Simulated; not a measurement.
# BaTaO3: from a guess to a relaxed structure, part 2 of 4

The task: take a trial cell of BaTaO3 to zero force and stress.

DFT PBE, scalar-relativistic, plane waves, PAW.

### 4 Coarse relaxation

The input, input.yaml:

```yaml
crystal:
  lattice:
    - [4.24282478, 0.0, 0.0]
    - [-2.12141239, 3.67439404, 0.0]
    - [0.0, 0.0, 6.0637308]
  atoms:
    - { symbol: Ba, position: [0.66666667, 0.33333333, 0.5] }
    - { symbol: Ta, position: [0.0, 0.0, 0.5], spin: 1.0 }
    - { symbol: O, position: [0.66666667, 0.33333333, 0.14534439] }
    - { symbol: O, position: [0.66666667, 0.33333333, 0.85465561] }
    - { symbol: O, position: [0.33333333, 0.66666667, 0.0] }
basis:
  ecutwfc: 420
kpoints:
  mp_grid: { grid: [6, 6, 4] }
hamiltonian:
  xc: pbe
scf:
  occupations: { method: gaussian, width: 0.1 }
  lower_state_search: "off"
output:
  forces: true
  stress: true
  eigenvalues: true
  populations: true
magnetization:
  spin_polarized: true
relax:
  adjacent_minimum: "off"
  f_tol: 0.04
  max_steps: 70
  cell: { stress_tol: 0.4 }
```

Started as:

```
dft run input.yaml --threads 1 --pin off --max-ram 2560MiB --backend cpu --events-out ev --progress --plain --runs-dir out
```

Log:

```text
Warning: RAYON_NUM_THREADS=1 ignored (pool sized by the plan → 1); use --threads N
Engine: dft, x86_64-unknown-linux-gnu
Pseudopotentials: kind: paw
Pseudopotential: Ba, paw, valence charge 10, recommended cutoff 420 eV (normal), Ba.paw
Pseudopotential: Ta, paw, valence charge 13, recommended cutoff 420 eV (normal), Ta.paw
Pseudopotential: O, paw, valence charge 6, recommended cutoff 420 eV (normal), O.paw
Functional definition: PBE
  parameter kappa = 0.804
  parameter beta = 0.06672455060314922
  exchange = pbe_x(kappa = kappa, mu = beta*pi^2/3)
  correlation = pbe_c(beta = beta)
Crystal: 5 atoms, lattice volume = 94.532 Å³
Basis set: ecut = 420 eV, 1863 PW (Γ), exchange–correlation on 60×60×90 points (8 copies of the dense FFT grid, shifted against one another)
Bands: 26, of which v1, the nominal top of the filled ones, is band 21 counted from 1 (20 counted from 0)
Symmetry: 12 space group operations
Space group: P-6m2 (ITA 187), of the structure as read, at distance tolerance 4.6e-5 Å
Magnetic group: BNS 187.209 (UNI 1439), of the structure as read, at distance tolerance 4.6e-5 Å
k-points: 21 of 144 (time reversal used)
Non-local potential: Ba, projectors of the file, l = 0: 3, l = 1: 2, l = 2: 2, l = 3: 2
Non-local potential: Ta, projectors of the file, l = 0: 3, l = 1: 2, l = 2: 2, l = 3: 1
Non-local potential: O, projectors of the file, l = 0: 2, l = 1: 2, l = 2: 1
PAW form: soft (Blöchl's): semilocal exchange-correlation on the pseudo side does not see the compensation charge
PAW one-centre angular grid: Ba, 194 points (default); XC on 64 Gauss nodes
PAW one-centre angular grid: Ta, 590 points (default); XC on 64 Gauss nodes
PAW one-centre angular grid: O, 110 points (default); XC on 64 Gauss nodes
Initial density: superposition of atomic densities (chi_scale 0.1, normalization cell, long waves kept (reshape's long-wave potential 0.31 eV rms))
Starting moments: Σ|m| = 1 μB on 1 of 5 sites
Initial wavefunctions: pseudopotential atomic-orbital guess
Functional: x = pbe(κ = 0.804, μ = 0.2195149727645171), c = pbe(β = 0.06672455060314922)
SCF iter   1: F=—  HF=-17640.782699 eV  |F-HF|=—  |Δ(HF+E_count)|=         —  Δρ=2.56e-1 (↑2.41e-1 ↓2.56e-1)  dr2=7.49e2  dr2_m=2.81e-1  M=0.218 μB ∫|m|=0.222 μB  β_m=0.30  ethr=3.10e-3  ⟨swp⟩=15.4  Hψ=9159  notcnv=0
preconditioner: auto → Kerker (q_TF=auto, 2.374 Å⁻¹)  [metal: Δε(μ)=0.024 eV  Ē_g=9.777 eV  σ=0.100 eV  W_gap=0.13  n_scr=22 (ndim 8)  ℏωp=21.3 eV  f_vac=0.022  D(μ)=4.74/eV (n_scr^D=40)]
spin=Collinear: Kerker preconditioning applied to the charge; magnetization (m = ρ↑ − ρ↓) channel mixes plain (no charge-response kernel on spin).
SCF iter   2: F=—  HF=-17570.911509 eV  |F-HF|=—  |Δ(HF+E_count)|=    6.99e1  Δρ=7.49e-2 (↑7.49e-2 ↓7.45e-2)  dr2=5.46e1  dr2_m=1.00e-1  M=0.415 μB ∫|m|=0.503 μB  β_m=0.30  ethr=3.10e-3  ⟨swp⟩=9.3  Hψ=8049  notcnv=0  defer=21
SCF iter   3: F=—  HF=-17572.384316 eV  |F-HF|=—  |Δ(HF+E_count)|=    1.47e0  Δρ=1.14e-1 (↑1.14e-1 ↓1.11e-1)  dr2=4.78e1  dr2_m=8.16e-2  M=0.081 μB ∫|m|=0.174 μB  β_m=0.30  ethr=3.10e-3  ⟨swp⟩=4.6  Hψ=3097  notcnv=0  defer=1
SCF iter   4: F=—  HF=-17567.133525 eV  |F-HF|=—  |Δ(HF+E_count)|=    5.25e0  Δρ=4.45e-2 (↑4.45e-2 ↓4.04e-2)  dr2=2.63e1  dr2_m=3.76e-2  M=0.253 μB ∫|m|=0.494 μB  β_m=0.30  ethr=3.10e-3  ⟨swp⟩=3.5  Hψ=2409  notcnv=0  defer=40
SCF iter   5: F=—  HF=-17564.297829 eV  |F-HF|=—  |Δ(HF+E_count)|=    2.84e0  Δρ=3.25e-2 (↑2.75e-2 ↓3.25e-2)  dr2=5.40e0  dr2_m=3.42e-2  M=0.043 μB ∫|m|=0.429 μB  β_m=0.30  ethr=3.10e-3  ⟨swp⟩=4.1  Hψ=2773  notcnv=0  defer=2
SCF iter   6: F=—  HF=-17565.171024 eV  |F-HF|=—  |Δ(HF+E_count)|=   8.73e-1  Δρ=9.39e-2 (↑9.39e-2 ↓8.20e-2)  dr2=5.86e1  dr2_m=4.06e-2  M=0.122 μB ∫|m|=0.693 μB  β_m=1.00  ethr=3.10e-3  ⟨swp⟩=2.9  Hψ=2145  notcnv=0  defer=3
SCF iter   7: F=—  HF=-17564.334706 eV  |F-HF|=—  |Δ(HF+E_count)|=   8.36e-1  Δρ=3.81e-2 (↑3.41e-2 ↓3.81e-2)  dr2=8.28e0  dr2_m=2.48e-2  M=-0.092 μB ∫|m|=0.707 μB  β_m=0.30  ethr=3.10e-3  ⟨swp⟩=2.1  Hψ=1914  notcnv=0  defer=2
SCF iter   8: F=—  HF=-17564.418939 eV  |F-HF|=—  |Δ(HF+E_count)|=   8.42e-2  Δρ=4.26e-2 (↑4.26e-2 ↓4.19e-2)  dr2=1.38e1  dr2_m=6.43e-3  M=0.127 μB ∫|m|=0.674 μB  β_m=1.00  ethr=3.10e-3  ⟨swp⟩=2.0  Hψ=1436  notcnv=0  defer=5
SCF iter   9: F=—  HF=-17564.570236 eV  |F-HF|=—  |Δ(HF+E_count)|=   1.51e-1  Δρ=7.16e-2 (↑7.16e-2 ↓4.39e-2)  dr2=2.61e1  dr2_m=1.92e-1  M=-0.095 μB ∫|m|=1.245 μB  β_m=1.00  ethr=3.10e-3  ⟨swp⟩=2.6  Hψ=2027  notcnv=0  defer=5
SCF iter  10: F=—  HF=-17564.199824 eV  |F-HF|=—  |Δ(HF+E_count)|=   3.70e-1  Δρ=4.25e-2 (↑4.25e-2 ↓1.72e-2)  dr2=1.38e0  dr2_m=7.31e-1  M=-0.732 μB ∫|m|=2.278 μB  β_m=1.00  ethr=3.10e-3  ⟨swp⟩=2.1  Hψ=1529  notcnv=0
SCF iter  11: F=—  HF=-17564.517210 eV  |F-HF|=—  |Δ(HF+E_count)|=   3.17e-1  Δρ=4.72e-2 (↑4.72e-2 ↓5.42e-3)  dr2=4.05e0  dr2_m=4.96e-1  M=-0.871 μB ∫|m|=3.405 μB  β_m=1.00  ethr=3.10e-3  ⟨swp⟩=2.0  Hψ=1758  notcnv=0
SCF iter  12: F=—  HF=-17564.525254 eV  |F-HF|=—  |Δ(HF+E_count)|=   8.04e-3  Δρ=2.78e-2 (↑2.78e-2 ↓1.49e-2)  dr2=3.31e0  dr2_m=5.20e-2  M=-0.589 μB ∫|m|=3.887 μB  β_m=1.00  ethr=3.10e-3  ⟨swp⟩=1.5  Hψ=1420  notcnv=0
SCF iter  13: F=—  HF=-17564.788544 eV  |F-HF|=—  |Δ(HF+E_count)|=   2.63e-1  Δρ=3.21e-2 (↑3.21e-2 ↓1.91e-2)  dr2=4.97e0  dr2_m=4.70e-2  M=-0.468 μB ∫|m|=4.330 μB  β_m=1.00  ethr=3.10e-3  ⟨swp⟩=1.6  Hψ=1260  notcnv=0
SCF iter  14: F=—  HF=-17564.905852 eV  |F-HF|=—  |Δ(HF+E_count)|=   1.17e-1  Δρ=3.08e-2 (↑3.08e-2 ↓2.34e-2)  dr2=5.65e0  dr2_m=2.10e-2  M=-0.327 μB ∫|m|=4.623 μB  β_m=1.00  ethr=3.10e-3  ⟨swp⟩=1.5  Hψ=1177  notcnv=0
SCF iter  15: F=—  HF=-17565.084336 eV  |F-HF|=—  |Δ(HF+E_count)|=   1.78e-1  Δρ=3.26e-2 (↑3.26e-2 ↓2.62e-2)  dr2=6.66e0  dr2_m=1.63e-2  M=-0.228 μB ∫|m|=4.863 μB  β_m=0.30  ethr=3.10e-3  ⟨swp⟩=1.5  Hψ=1315  notcnv=0
Mixer restart at iter 15: flushing history
spin-set hold released at iteration 15 (site moments' squared step at or under half its running peak, from the soft ceiling on): the magnetisation degrees of freedom join the quasi-Newton model from the next iteration; the mixer history was flushed
SCF iter  16: F=—  HF=-17564.716580 eV  |F-HF|=—  |Δ(HF+E_count)|=   3.68e-1  Δρ=6.15e-2 (↑6.15e-2 ↓1.50e-2)  dr2=3.37e0  dr2_m=1.12e0  M=0.586 μB ∫|m|=3.401 μB  β_m=0.21  ethr=3.10e-3  ⟨swp⟩=2.5  Hψ=1997  notcnv=0  defer=6
SCF iter  17: F=—  HF=-17564.601999 eV  |F-HF|=—  |Δ(HF+E_count)|=   1.15e-1  Δρ=1.64e-2 (↑1.64e-2 ↓1.45e-2)  dr2=1.18e-1  dr2_m=1.80e-1  M=0.349 μB ∫|m|=4.166 μB  β_m=0.40  ethr=3.10e-3  ⟨swp⟩=1.7  Hψ=1456  notcnv=0  defer=3
SCF iter  18: F=—  HF=-17564.767813 eV  |F-HF|=—  |Δ(HF+E_count)|=   1.66e-1  Δρ=3.89e-2 (↑3.89e-2 ↓6.96e-3)  dr2=1.90e0  dr2_m=4.20e-1  M=0.553 μB ∫|m|=3.565 μB  β_m=0.37  ethr=2.87e-4  ⟨swp⟩=2.0  Hψ=1893  notcnv=0  defer=12
SCF iter  19: F=—  HF=-17564.742067 eV  |F-HF|=—  |Δ(HF+E_count)|=   2.57e-2  Δρ=1.53e-2 (↑1.53e-2 ↓2.81e-3)  dr2=2.75e-1  dr2_m=6.43e-2  M=0.526 μB ∫|m|=3.980 μB  β_m=0.38  ethr=2.87e-4  ⟨swp⟩=2.1  Hψ=1902  notcnv=0  defer=14
SCF iter  20: F=—  HF=-17564.736096 eV  |F-HF|=—  |Δ(HF+E_count)|=   5.97e-3  Δρ=2.89e-3 (↑2.28e-3 ↓2.89e-3)  dr2=9.39e-3  dr2_m=4.21e-3  M=0.485 μB ∫|m|=4.161 μB  β_m=0.64  ethr=2.87e-4  ⟨swp⟩=2.0  Hψ=1536  notcnv=0  defer=18
SCF iter  21: F=—  HF=-17564.740182 eV  |F-HF|=—  |Δ(HF+E_count)|=   4.09e-3  Δρ=1.25e-3 (↑1.25e-3 ↓5.85e-4)  dr2=2.22e-3  dr2_m=5.42e-4  M=0.482 μB ∫|m|=4.244 μB  β_m=0.69  ethr=2.29e-5  ⟨swp⟩=2.2  Hψ=2035  notcnv=0  defer=16
SCF iter  22: F=—  HF=-17564.740740 eV  |F-HF|=—  |Δ(HF+E_count)|=   5.58e-4  Δρ=1.68e-3 (↑1.68e-3 ↓4.21e-4)  dr2=4.65e-3  dr2_m=7.34e-4  M=0.469 μB ∫|m|=4.280 μB  β_m=0.84  ethr=5.42e-6  ⟨swp⟩=1.7  Hψ=1267  notcnv=0  defer=16
SCF iter  23: F=—  HF=-17564.741339 eV  |F-HF|=—  |Δ(HF+E_count)|=   5.99e-4  Δρ=1.97e-3 (↑1.97e-3 ↓1.13e-4)  dr2=7.63e-3  dr2_m=8.12e-4  M=0.458 μB ∫|m|=4.312 μB  β_m=0.80  ethr=5.42e-6  ⟨swp⟩=1.7  Hψ=1273  notcnv=0  defer=16
SCF iter  24: F=—  HF=-17564.741062 eV  |F-HF|=—  |Δ(HF+E_count)|=   2.77e-4  Δρ=3.15e-4 (↑3.15e-4 ↓6.20e-5)  dr2=2.08e-4  dr2_m=2.51e-5  M=0.461 μB ∫|m|=4.288 μB  β_m=0.86  ethr=5.42e-6  ⟨swp⟩=1.1  Hψ=1084  notcnv=0  defer=16
SCF iter  25: F=—  HF=-17564.741062 eV  |F-HF|=—  |Δ(HF+E_count)|=   6.50e-7  Δρ=9.59e-5 (↑9.59e-5 ↓2.59e-5)  dr2=2.76e-5  dr2_m=1.64e-6  M=0.460 μB ∫|m|=4.290 μB  β_m=0.92  ethr=5.07e-7  ⟨swp⟩=1.5  Hψ=1110  notcnv=0  defer=16
SCF iter  26: F=—  HF=-17564.741135 eV  |F-HF|=—  |Δ(HF+E_count)|=   7.29e-5  Δρ=4.07e-5 (↑4.07e-5 ↓8.71e-6)  dr2=3.19e-6  dr2_m=2.85e-7  M=0.461 μB ∫|m|=4.287 μB  β_m=0.96  ethr=6.73e-8  ⟨swp⟩=1.7  Hψ=1228  notcnv=0  defer=15
iter 27 did not close the SCF: its close was put off until two iterations running show no level that it waits for move by more than its bar (scf_convergence_deferred on its scf_iter line)
SCF iter  27: F=-17564.741135 eV  HF=-17564.741135 eV  |F-HF|=2.31e-8  |Δ(HF+E_count)|=   8.99e-8  Δρ=6.23e-6 (↑6.23e-6 ↓2.23e-6)  dr2=6.82e-8  dr2_m=6.30e-9  M=0.461 μB ∫|m|=4.287 μB  β_m=0.98  ethr=2.44e-10  ⟨swp⟩=7.7  Hψ=6591  notcnv=0
iter 28 did not close the SCF: its close was put off until two iterations running show no level that it waits for move by more than its bar (scf_convergence_deferred on its scf_iter line)
SCF iter  28: F=-17564.741135 eV  HF=-17564.741135 eV  |F-HF|=3.87e-9  |Δ(HF+E_count)|=   2.07e-8  Δρ=2.04e-6 (↑2.04e-6 ↓7.86e-7)  dr2=4.28e-9  dr2_m=8.70e-10  M=0.461 μB ∫|m|=4.287 μB  β_m=0.99  ethr=1.66e-10  ⟨swp⟩=2.5  Hψ=3461  notcnv=0
SCF iter  29: F=-17564.741135 eV  HF=-17564.741135 eV  |F-HF|=5.89e-9  |Δ(HF+E_count)|=   5.42e-9  Δρ=1.67e-6 (↑1.67e-6 ↓7.61e-7)  dr2=7.54e-9  dr2_m=3.29e-10  M=0.461 μB ∫|m|=4.287 μB  ethr=1.04e-11  ⟨swp⟩=1.4  Hψ=3032  notcnv=0
SCF 1 converged in 29 iterations: F = -17564.741135 eV  dr2 = 7.54e-9
relax step   1: F+E_penalty+E_count = -17564.74113478 eV  Δ(F+E_penalty+E_count) = +0.000e0 eV  max|allowed force component| = 1.681e0 eV/Å  Δτ_max = 0.0000 Å  P = +12.833 GPa  Ω = 94.532 Å³  (29 SCF iters, dr2 threshold 1.00e-7 eV, accepted)
[... from here on, the SCF cycles and remarks between the steps are left out, and one step in 2 is shown ...]
relax step   2: F+E_penalty+E_count = -17565.92138593 eV  Δ(F+E_penalty+E_count) = -1.180e0 eV  max|allowed force component| = 3.636e0 eV/Å  Δτ_max = 0.0272 Å  P = +5.740 GPa  Ω = 102.934 Å³  energy of the carried Pulay correction = -2.013e-2 eV  (16 SCF iters, dr2 threshold 5.00e-7 eV, accepted)
relax step   4: F+E_penalty+E_count = -17565.20429957 eV  Δ(F+E_penalty+E_count) = +2.523e0 eV  max|allowed force component| = 3.293e1 eV/Å  Δτ_max = 0.1822 Å  P = +16.805 GPa  Ω = 117.942 Å³  energy of the carried Pulay correction = -5.215e-2 eV  (19 SCF iters, dr2 threshold 5.00e-7 eV, rejected (line search))
relax step   6: F+E_penalty+E_count = -17568.19387845 eV  Δ(F+E_penalty+E_count) = -1.706e-1 eV  max|allowed force component| = 7.336e-1 eV/Å  Δτ_max = 0.0322 Å  P = +0.996 GPa  Ω = 122.356 Å³  energy of the carried Pulay correction = -6.073e-2 eV  (15 SCF iters, dr2 threshold 5.00e-7 eV, accepted)
relax step   8: F+E_penalty+E_count = -17568.21557179 eV  Δ(F+E_penalty+E_count) = -4.326e-3 eV  max|allowed force component| = 2.047e-3 eV/Å  Δτ_max = 0.0015 Å  P = -0.040 GPa  Ω = 126.824 Å³  energy of the carried Pulay correction = -6.908e-2 eV  (13 SCF iters, dr2 threshold 5.00e-7 eV, accepted)
relax step  10: F+E_penalty+E_count = -17569.05982119 eV  Δ(F+E_penalty+E_count) = -3.168e-1 eV  max|allowed force component| = 1.157e-1 eV/Å  Δτ_max = 0.0061 Å  P = +3.116 GPa  Ω = 139.544 Å³  energy of the carried Pulay correction = -3.702e-2 eV  (21 SCF iters, dr2 threshold 5.00e-7 eV, accepted)
relax step  12: F+E_penalty+E_count = -17569.27932005 eV  Δ(F+E_penalty+E_count) = -2.963e-2 eV  max|allowed force component| = 8.349e-3 eV/Å  Δτ_max = 0.0032 Å  P = +0.420 GPa  Ω = 159.480 Å³  energy of the carried Pulay correction = -1.180e-1 eV  (17 SCF iters, dr2 threshold 5.00e-7 eV, accepted)
relax step  14: F+E_penalty+E_count = -17569.27431721 eV  Δ(F+E_penalty+E_count) = -8.609e-3 eV  max|allowed force component| = 1.577e-2 eV/Å  Δτ_max = 0.0011 Å  P = +0.011 GPa  Ω = 161.825 Å³  energy of the carried Pulay correction = -1.261e-1 eV  (13 SCF iters, dr2 threshold 5.00e-7 eV, accepted)
relax step  16: F+E_penalty+E_count = -17569.64302226 eV  Δ(F+E_penalty+E_count) = -8.597e-2 eV  max|allowed force component| = 8.877e-2 eV/Å  Δτ_max = 0.0021 Å  P = +1.119 GPa  Ω = 171.261 Å³  energy of the carried Pulay correction = -1.889e-2 eV  (16 SCF iters, dr2 threshold 5.00e-7 eV, accepted)
relax step  18: F+E_penalty+E_count = -17569.66553513 eV  Δ(F+E_penalty+E_count) = +1.168e-2 eV  max|allowed force component| = 1.590e-2 eV/Å  Δτ_max = 0.0004 Å  P = -0.087 GPa  Ω = 188.632 Å³  energy of the carried Pulay correction = -7.438e-2 eV  (17 SCF iters, dr2 threshold 5.00e-7 eV, accepted)
relax step  20: F+E_penalty+E_count = -17569.77566000 eV  Δ(F+E_penalty+E_count) = -5.094e-3 eV  max|allowed force component| = 2.319e-2 eV/Å  Δτ_max = 0.0018 Å  P = +0.194 GPa  Ω = 193.798 Å³  energy of the carried Pulay correction = -8.028e-3 eV  (15 SCF iters, dr2 threshold 5.00e-7 eV, accepted)
relax step  22: F+E_penalty+E_count = -17569.79099733 eV  Δ(F+E_penalty+E_count) = -2.117e-2 eV  max|allowed force component| = 1.932e-2 eV/Å  Δτ_max = 0.0000 Å  P = +0.048 GPa  Ω = 199.400 Å³  stress off target by 9.55e-2 GPa  SCF on the basis re-selected at this cell (its energy is not comparable with the rows above)  (12 SCF iters)
[... 1 line left out ...]
SCF converged after 12 iterations
Magnetization: 1.0000 μB (21.0000 up, 20.0000 down)
Absolute magnetization: 6.0215 μB (∫|ρ↑−ρ↓|, with the PAW one-centre terms)
Spin contamination: 2.3426 ħ² per cell (⟨S²⟩ above its minimum at these occupations)
Per-site moments (μB) at R_I (Å): [(0.036042896269038546, 0.994261776948121), (2.6466037813140515, 1.4614619366857629), (-0.286821400964279, 0.5336191219745653), (-0.2868214009642791, 0.5336191219745653), (-1.5326724000231342, 1.4856171560047116)]
Free energy (F): -17569.790997 eV
Harris-Foulkes:  -17569.790997 eV  (|F-HF|=9.31e-10)
Internal energy: -17569.753608 eV  (E = F + TS)
E sigma→0 (E₀):  -17569.772303 eV
Entropy (-TS):   -0.037389 eV (-7.478 meV/atom)
Fermi energy:    1.602706 eV
--- Per-component energies (eV) ---
  E_band       = -568.349814
  E_kinetic    = 1041.031891
  E_local      = -3584.665997  (includes V_loc(G=0)·N_el)
  E_nonlocal   = 219.999006
  E_hartree    = 1306.345285
  E_xc         = -596.583125
  E_vxc        = -606.611213  (∫ρ·V_xc dr)
  E_paw        = -14093.327312  (= ΣΔE_a)
  E_vpaw       = -250.801553  (= ΣTr[D̂ρ^β])
  E_aug_tail   = 0.007105  (compensation charges beyond the density's cutoff)
  E_ewald      = -1862.560461
  E_smearing   = -0.037389  (= −TS)
  E_closure    = 0.000000  (closes the sum)
  Σ components = -17569.790997   (vs F -17569.790997, Δ=0.00e0)
--- Forces (eV/Å), atoms counted from 1 ---
  atom   1  Ba     0.00000000     0.00000000     0.00000000
  atom   2  Ta     0.00000000    -0.00000000    -0.00000000
  atom   3  O      0.00000000     0.00000000    -0.01932065
  atom   4  O     -0.00000000     0.00000000     0.01932065
  atom   5  O      0.00000000    -0.00000000    -0.00000000
  max |Σ_I F_I| component: 4.26e-17 eV/Å
--- Stress (GPa, compression-positive) ---
        0.095500       0.000000      -0.000000
        0.000000       0.095500       0.000000
       -0.000000       0.000000      -0.047407
  P = ⅓ Tr σ = 0.0479 GPa (0.479 kbar)
--- Band table (eV; the first three rows and the last of 42) ---
[... 4 lines left out ...]
--- Relaxed structure (18 steps of the walk, 17 accepted, 4 SCFs on fresh bases) ---
  F+E_penalty+E_count = -17569.79099733 eV   max|allowed force component| = 1.932e-2 eV/Å   (the final SCF, on the basis selected at the relaxed cell)
  cell:  # Å, volume = 199.3998 Å³
    - [6.136548673133945, 9.685148843258166e-34, 0.0]
    - [-3.0682743365669727, 5.314407042493685, 0.0]
    - [0.0, 0.0, 6.114285274838321]
  atoms:
    - { symbol: Ba, position: [0.6666666666666665, 0.3333333333333333, 0.5] }
    - { symbol: Ta, position: [4.4408921026365286e-17, 1.480297360652338e-17, 0.5] }
    - { symbol: O, position: [0.6666666666666665, 0.3333333333333333, 0.10578686270996256] }
    - { symbol: O, position: [0.6666666666666665, 0.3333333333333333, 0.8942131372900376] }
    - { symbol: O, position: [0.33333333333333337, 0.6666666666666666, -1.1443274994838538e-19] }
--- Löwdin populations: 5 sites ---
  site symbol       q [e]    m [muB]
     0     Ba      8.3260     0.0119
     1     Ta     13.1216     3.3973
     2      O      6.3507    -0.4853
     3      O      6.3507    -0.4853
     4      O      6.3821    -1.5673
  spilling = 0.011436 (of n_electrons = 41.000000)
```

Run time: 4.3 min. Hardware: 1 thread of Intel Xeon 6975P-C (Granite Rapids), shared host; peak memory 0.59 GiB.

Relaxation path:

```
step  E - E(step 1) (eV/cell)  largest force component (eV/Å)  pressure (GPa)  volume (Å³)
   1                   0.0000                          1.6808           12.83        94.53
   2                  -1.1803                          3.6363            5.74       102.93
   3                  -2.9861                          2.9817            5.33       108.33
   4                  -0.4632                         32.9253           16.80       117.94
   5                  -3.2822                          2.2405            2.33       115.76
   6                  -3.4527                          0.7336            1.00       122.36
   7                  -3.4701                          0.0237           -0.37       127.90
   8                  -3.4744                          0.0020           -0.04       126.82
   9                  -4.0019                          0.1429            4.11       126.82
  10                  -4.3187                          0.1157            3.12       139.54
  11                  -4.5086                          0.0604            1.17       151.05
  12                  -4.5382                          0.0083            0.42       159.48
  13                  -4.5246                          0.0973           -0.37       163.76
  14                  -4.5332                          0.0158            0.01       161.83
  15                  -4.8159                          0.0472            1.72       161.83
  16                  -4.9019                          0.0888            1.12       171.26
  17                  -4.9361                          0.1143            0.36       184.13
  18                  -4.9244                          0.0159           -0.09       188.63
  19                  -5.0294                          0.0043            0.34       188.63
  20                  -5.0345                          0.0232            0.19       193.80
  21                  -5.0287                          0.0166            0.01       199.40
  22                  -5.0499                          0.0193            0.05       199.40
```

Step 1 is the start. Steps 9, 15, 19, 22 each repeat the geometry before them on a plane-wave basis chosen anew, so the energy can jump there without any move. Step 4 was tried and not accepted. The walk judges its steps with a correction for the finite basis (Pulay term) that this column leaves out, so accepted steps can climb here and lower ones be refused.

|  | before | after | change |
| --- | --- | --- | --- |
| a (Å) | 4.243 | 6.137 | +44.6 % |
| b (Å) | 4.243 | 6.137 | +44.6 % |
| c (Å) | 6.064 | 6.114 | +0.8 % |
| volume (Å³/atom) | 18.91 | 39.88 | +110.9 % |
| shortest distance (Å) | 1.763 | 1.294 | -26.6 % |
| space group (0.01 Å) | P-6m2 | P-6m2 | same |

Forces and stress were held to the start's 12 operations: a distortion of lower symmetry was not tested.

Site by site:

| atom | moment in the atom's sphere (μB) | Löwdin electrons |
| --- | --- | --- |
| Ba1 | 0.04 | 8.33 |
| Ta2 | 2.65 | 13.12 |
| O3 | -0.29 | 6.35 |
| O4 | -0.29 | 6.35 |
| O5 | -1.53 | 6.38 |

The Löwdin counts miss 0.47 of the 41 electrons, which the atomic orbitals do not span, so they are no charges.

(Continued in part 3 of 4.)
